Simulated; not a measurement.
# Ca2CuBr2O2 (distorted structure): how the settings move a single-point run

Question: which choices in the input matter for Ca2CuBr2O2 (distorted structure)?

Program: an electronic-structure code. Level of theory: reference: DFT r2SCAN+U, plane waves, PAW, scalar-relativistic, collinear spin. These are calculated values, not measurements.

### 1 The structure to begin with

Symmetry: P1, No. 1, triclinic system. Conventional cell: a = 3.816 Å, b = 3.979 Å, c = 9.201 Å, α = 100.01°, β = 99.65°, γ = 92.97°. Cu (site symmetry 1) is surrounded by 4 O at 1.88 to 2.06 Å. Around O (site symmetry 1) lie 2 Cu at 1.92 to 2.06 Å and 4 Ca at 2.38 to 2.62 Å. O (site symmetry 1) is surrounded by 2 Cu at 1.88 to 1.94 Å and 4 Ca at 2.54 to 2.62 Å. Around Ca (site symmetry 1) lie 4 O at 2.54 to 2.62 Å and 4 Br at 2.92 to 3.16 Å and 1 Cu at 3.15 Å. Ca (site symmetry 1) has 4 O at 2.38 to 2.58 Å and 4 Br at 2.88 to 3.19 Å and 3 Cu at 3.02 to 3.14 Å as nearest neighbours. Around Br (site symmetry 1) lie 1 Cu at 2.87 Å and 4 Ca at 2.88 to 3.19 Å. Around Br (site symmetry 1) lie 4 Ca at 2.92 to 3.16 Å and 1 Cu at 3.09 Å.

Structure file:

```cif
data_structure
_symmetry_space_group_name_H-M 'P 1'
_symmetry_Int_Tables_number 1
_cell_length_a 3.9787
_cell_length_b 3.8157
_cell_length_c 9.3520
_cell_angle_alpha 75.927
_cell_angle_beta 78.924
_cell_angle_gamma 87.034
_cell_volume 135.15
loop_
_atom_site_label
_atom_site_type_symbol
_atom_site_fract_x
_atom_site_fract_y
_atom_site_fract_z
_atom_site_occupancy
Cu1 Cu 0.01018 0.01629 0.99052 1
O1 O 0.49208 0.01531 0.99405 1
O2 O 0.99943 0.50294 0.00199 1
Ca1 Ca 0.41075 0.41671 0.18905 1
Ca2 Ca 0.58260 0.58769 0.82188 1
Br1 Br 0.18299 0.15606 0.66979 1
Br2 Br 0.82654 0.83877 0.33614 1
```

### 2 Baseline

input.yaml

```yaml
crystal:
  lattice:
    - [0.10131, 3.976851, 0.065974]
    - [3.813882, 0.10131, -0.058527]
    - [2.087971, 1.892116, -8.917377]
  atoms:
    - { symbol: Cu, position: [0.010185, 0.01629, 0.99052], spin: 0.6 }
    - { symbol: O, position: [0.492076, 0.015313, 0.994053] }
    - { symbol: O, position: [0.999427, 0.502943, 0.001988] }
    - { symbol: Ca, position: [0.410746, 0.416708, 0.189046] }
    - { symbol: Ca, position: [0.582601, 0.587688, 0.821875] }
    - { symbol: Br, position: [0.18299, 0.156057, 0.669787] }
    - { symbol: Br, position: [0.826542, 0.838768, 0.336139] }
kpoints:
  mp_grid: { grid: [5, 5, 2], shift: [0.0, 0.5, 0.5] }
magnetization:
  spin_polarized: true
scf:
  occupations: { method: fermi_dirac }
hamiltonian:
  pseudopotentials: { kind: paw }
  xc: r2scan
  hubbard:
    projectors: all-electron-ortho-atomic
    sites: [{ species: Cu, l: d, u_eff: 4.74 }]
basis:
  ecutwfc: 500
output:
  forces: true
  stress: true
  eigenvalues: true
  write_density: true
  write_potential: true
  elf: true
  volumetric_format: npy
```

Run with:

```console
$ dft run input.yaml --threads 1 --pin off --max-ram 2560MiB --backend cpu --events-out ev --progress --plain --runs-dir out
```

The log of the run, shortened:

```text
Warning: RAYON_NUM_THREADS=1 ignored (pool sized by the plan → 1); use --threads N
Cu: projections on atomic orbitals take those of the free atom [Ne] 3s2 3p6 3d10 4s1, of charge +0.00 (hamiltonian.pseudopotentials.projection_atoms); the dataset's partial waves leave at most 2.0e-6 of an orbital's norm unspanned inside its sphere
O: projections on atomic orbitals take those of the free atom [He] 2s2 2p4, of charge +0.00 (hamiltonian.pseudopotentials.projection_atoms); the dataset's partial waves leave at most 1.9e-8 of an orbital's norm unspanned inside its sphere
[...]
E sigma→0 (E₀):  -17006.121065 eV
Entropy (-TS):   -0.009915 eV (-1.416 meV/atom)
Fermi energy:    7.275642 eV
[...]
--- Forces (eV/Å), atoms counted from 1 ---
  atom   1  Cu    -0.46962439    -0.61568305    -0.29366626
  atom   2  O     -0.22028819     0.86568416    -0.23409543
  atom   3  O      0.51183515    -0.15667784    -0.13201070
  atom   4  Ca     0.03284458    -0.11329480     1.28421232
  atom   5  Ca     0.04744070     0.17699834    -0.84886682
  atom   6  Br     0.21548955    -0.31261520     0.36892524
  atom   7  Br    -0.11769545     0.15561035    -0.14466417
[...]
--- Stress (GPa, compression-positive) ---
        1.364028      -3.116168       1.123382
       -3.116148      -2.012984      -1.109478
        1.123388      -1.109476      -2.658914
  P = ⅓ Tr σ = -1.1026 GPa (-11.026 kbar)
--- Band table (eV; the first three rows and the last of 50) ---
[...]
Occupation matrices written to <dir>
```

Caution: the run may have ended on a state that is not the lowest.

Wall time 7.5 min (1 thread of Intel Xeon 6975P-C (Granite Rapids), shared host); peak memory 1 GiB.

[end of part 1 of 4]
